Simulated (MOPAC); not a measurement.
**BSiH4BrO2 (SMILES OB(Br)O[SiH3]): PM6-D3 (COSMO dmso)**

Aim: a geometry optimisation of BSiH4BrO2. The job is set up through an ASE script.

The results are computed with MOPAC 23.2.5.

5 further runs of the same task are left out: 2 that didn't finish, 3 set aside as unsound or not needed.

## 1. The structure to begin with

BSiH4BrO2 has 9 atoms, charge 0, and is taken as a singlet. SMILES: `OB(Br)O[SiH3]`. Geometry: a rough force-field guess. This is one conformer, not always the lowest. The run starts from this shape.

Bond lengths: O1–B2 1.429 Å, B2–Br3 1.978 Å, B2–O4 1.417 Å, O4–Si5 1.785 Å, O1–H6 1.055 Å, Si5–H7 1.471 Å, Si5–H8 1.429 Å, Si5–H9 1.523 Å. Some angles: O1–B2–Br3 118.5°, O1–B2–O4 120.9°, Br3–B2–O4 119.7°, B2–O4–Si5 104.7°, B2–O1–H6 104.7°, O4–Si5–H7 109.1°, O4–Si5–H8 109.8°, O4–Si5–H9 109.4°, H7–Si5–H8 110.1°, H7–Si5–H9 108.0°.

## 2. A geometry optimisation at PM6-D3 (COSMO dmso)

mol.xyz reads:

```xyz
9

O      1.555500     1.452000    -0.352700
B      1.232200     0.123800     0.063800
Br     2.052200    -0.571700     1.724200
O      0.535500    -0.759700    -0.798000
Si    -1.173100    -0.626100    -0.300300
H      0.779200     2.050700     0.036500
H     -1.612500     0.768200    -0.461200
H     -1.979100    -1.491100    -1.102300
H     -1.301400    -0.992500     1.172900
```

job.py reads:

```python
from ase.calculators.mopac import MOPAC
from ase.optimize import LBFGS
from ase.io import read

mol = read("mol.xyz")
calc = MOPAC(label="job", method="PM6-D3", task="1SCF GRADIENTS EPS=46.8 AUX(PRECISION=6) THREADS=1")
mol.calc = calc
opt = LBFGS(mol, trajectory="opt.traj")
done = opt.run(fmax=0.01, steps=150)
print("converged:", done)
epot = mol.get_potential_energy()
print("E =", round(epot, 6), "eV")
print("forces (eV/A):")
for sym, f in zip(mol.get_chemical_symbols(), mol.get_forces()):
    print(f"{sym:2s} {f[0]:10.5f} {f[1]:10.5f} {f[2]:10.5f}")
homo, lumo = calc.get_homo_lumo_levels()
print(f"HOMO {homo:.3f} eV, LUMO {lumo:.3f} eV, gap {lumo - homo:.3f} eV")
print("final positions (A):")
for atom in mol:
    print(f"{atom.symbol:2s} {atom.x:11.6f} {atom.y:11.6f} {atom.z:11.6f}")
```

Started as:

```
$ export ASE_MOPAC_COMMAND="mopac PREFIX.mop > /dev/null 2>&1"
$ python job.py
```

Standard output:

```text
Step          Energy          fmax
LBFGS:    0        -7.450842        2.707557
LBFGS:    1        -7.674501        1.856333
LBFGS:    2        -7.878620        0.980354
LBFGS:    3        -7.929905        0.636618
LBFGS:    4        -7.968820        0.546269
LBFGS:    5        -7.992328        0.610236
LBFGS:    6        -8.040908        0.763063
LBFGS:    7        -8.084216        0.758377
LBFGS:    8        -8.136227        0.879718
LBFGS:    9        -8.196068        0.679858
LBFGS:   10        -8.256251        0.693673
LBFGS:   11        -8.340203        1.011300
LBFGS:   12        -8.483476        1.173826
LBFGS:   13        -8.590291        1.066202
LBFGS:   14        -8.623505        1.030226
LBFGS:   15        -8.665950        0.578042
LBFGS:   16        -8.696560        0.500857
LBFGS:   17        -8.720622        0.425251
LBFGS:   18        -8.740733        0.431495
LBFGS:   19        -8.757583        0.452057
LBFGS:   20        -8.776641        0.381235
LBFGS:   21        -8.792565        0.236811
LBFGS:   22        -8.798635        0.259447
LBFGS:   23        -8.806007        0.257322
LBFGS:   24        -8.815276        0.301177
LBFGS:   25        -8.823367        0.293656
LBFGS:   26        -8.828891        0.185483
LBFGS:   27        -8.831571        0.136213
LBFGS:   28        -8.833209        0.127945
LBFGS:   29        -8.835684        0.184521
LBFGS:   30        -8.838539        0.187673
LBFGS:   31        -8.841630        0.164710
LBFGS:   32        -8.842468        0.173707
LBFGS:   33        -8.847264        0.158767
LBFGS:   34        -8.850655        0.141980
LBFGS:   35        -8.849629        0.076797
LBFGS:   36        -8.849833        0.040893
LBFGS:   37        -8.849932        0.032168
LBFGS:   38        -8.850113        0.034701
LBFGS:   39        -8.850271        0.044638
LBFGS:   40        -8.852210        0.037070
LBFGS:   41        -8.852408        0.028165
LBFGS:   42        -8.852730        0.020549
LBFGS:   43        -8.852863        0.018378
LBFGS:   44        -8.853000        0.021388
LBFGS:   45        -8.853088        0.021888
LBFGS:   46        -8.852951        0.016129
LBFGS:   47        -8.853029        0.008717
converged: True
E = -8.853029 eV
forces (eV/A):
O     0.00163   -0.00168    0.00478
B    -0.00562    0.00046   -0.00454
Br   -0.00538   -0.00217   -0.00057
O    -0.00414    0.00754   -0.00144
Si    0.00334    0.00531    0.00494
H     0.00710   -0.00408    0.00138
H     0.00107    0.00234   -0.00321
H    -0.00223   -0.00455   -0.00531
H     0.00423   -0.00317    0.00398
HOMO -11.137 eV, LUMO -0.894 eV, gap 10.243 eV
final positions (A):
O     1.816349    1.484301   -0.093583
B     1.375415    0.270305    0.327727
Br    2.623613   -0.877036    1.291166
O     0.106413   -0.121832    0.083232
Si   -1.448362   -0.623448   -0.201334
H     1.189380    2.058333   -0.579261
H    -2.225075    0.561123   -0.569773
H    -1.399768   -1.575663   -1.311512
H    -1.949466   -1.222483    1.036237
```

The calculator wrote job.mop:

```
PM6-D3 1SCF GRADIENTS EPS=46.8 AUX(PRECISION=6) THREADS=1 DISP RELSCF=0.0001 
Title: ASE calculation

 O  1.816349263754401 1 1.4843014187052892 1 -0.09358342850659276 1
 B  1.3754149303597334 1 0.2703045299705304 1 0.3277267475800248 1
 Br 2.623612971578902 1 -0.877035882629249 1 1.291165814808298 1
 O  0.10641337933610494 1 -0.12183218059239702 1 0.08323236187840671 1
 Si -1.4483615818921516 1 -0.6234482523229179 1 -0.20133367139473407 1
 H  1.189379982251381 1 2.058333418624143 1 -0.579260558298661 1
 H  -2.2250753064050386 1 0.561122815027713 1 -0.5697725020788069 1
 H  -1.3997677225599987 1 -1.5756632243300928 1 -1.3115118401133472 1
 H  -1.9494659754535555 1 -1.2224826481487225 1 1.0362371468723106 1
```

It took 3.6 s on 1 thread of Arm Neoverse N1, shared host.

The path in brief:

```
step  energy from the first frame kept (eV)  largest force (eV/Å)
   0                                 0.0000                2.7076
   2                                -0.4278                0.9804
   4                                -0.5180                0.5463
   6                                -0.5901                0.7631
   8                                -0.6854                0.8797
  10                                -0.8054                0.6937
  12                                -1.0326                1.1738
  14                                -1.1727                1.0302
  16                                -1.2457                0.5009
  18                                -1.2899                0.4315
  20                                -1.3258                0.3812
  22                                -1.3478                0.2594
  24                                -1.3644                0.3012
  26                                -1.3780                0.1855
  28                                -1.3824                0.1279
  30                                -1.3877                0.1877
  32                                -1.3916                0.1737
  34                                -1.3998                0.1420
  36                                -1.3990                0.0409
  38                                -1.3993                0.0347
  40                                -1.4014                0.0371
  42                                -1.4019                0.0205
  44                                -1.4022                0.0214
  46                                -1.4021                0.0161
  47                                -1.4022                0.0087
```

After the run. Bond lengths: O1–B2 1.359 Å, B2–Br3 1.950 Å, B2–O4 1.351 Å, O4–Si5 1.658 Å, O1–H6 0.979 Å, Si5–H7 1.464 Å, Si5–H8 1.463 Å, Si5–H9 1.463 Å. Some angles: O1–B2–Br3 118.1°, O1–B2–O4 120.5°, Br3–B2–O4 121.3°, B2–O4–Si5 179.1°, B2–O1–H6 118.0°, O4–Si5–H7 107.2°, O4–Si5–H8 107.2°, O4–Si5–H9 107.4°, H7–Si5–H8 110.7°, H7–Si5–H9 111.3°.

## 3. Results

At PM6-D3 (COSMO dmso):

| quantity | value |
| --- | --- |
| total energy at the end | -36.70836 Eh |
| dipole moment | 3.75 D |
| HOMO energy | -11.14 eV |
| LUMO energy | -0.89 eV |
| HOMO–LUMO gap | 10.24 eV |
| dispersion energy | -7.95 kJ/mol |
| heat of formation | -204.2 kcal/mol |

What this shows: At the final geometry: Bond lengths: O1–B2 1.359 Å, B2–Br3 1.950 Å, B2–O4 1.351 Å, O4–Si5 1.658 Å, O1–H6 0.979 Å, Si5–H7 1.464 Å, Si5–H8 1.463 Å, Si5–H9 1.463 Å. Some angles: O1–B2–Br3 118.1°, O1–B2–O4 120.5°, Br3–B2–O4 121.3°, B2–O4–Si5 179.1°, B2–O1–H6 118.0°, O4–Si5–H7 107.2°, O4–Si5–H8 107.2°, O4–Si5–H9 107.4°, H7–Si5–H8 110.7°, H7–Si5–H9 111.3°. The optimisation took 47 steps and changed the energy by -1.402 eV.
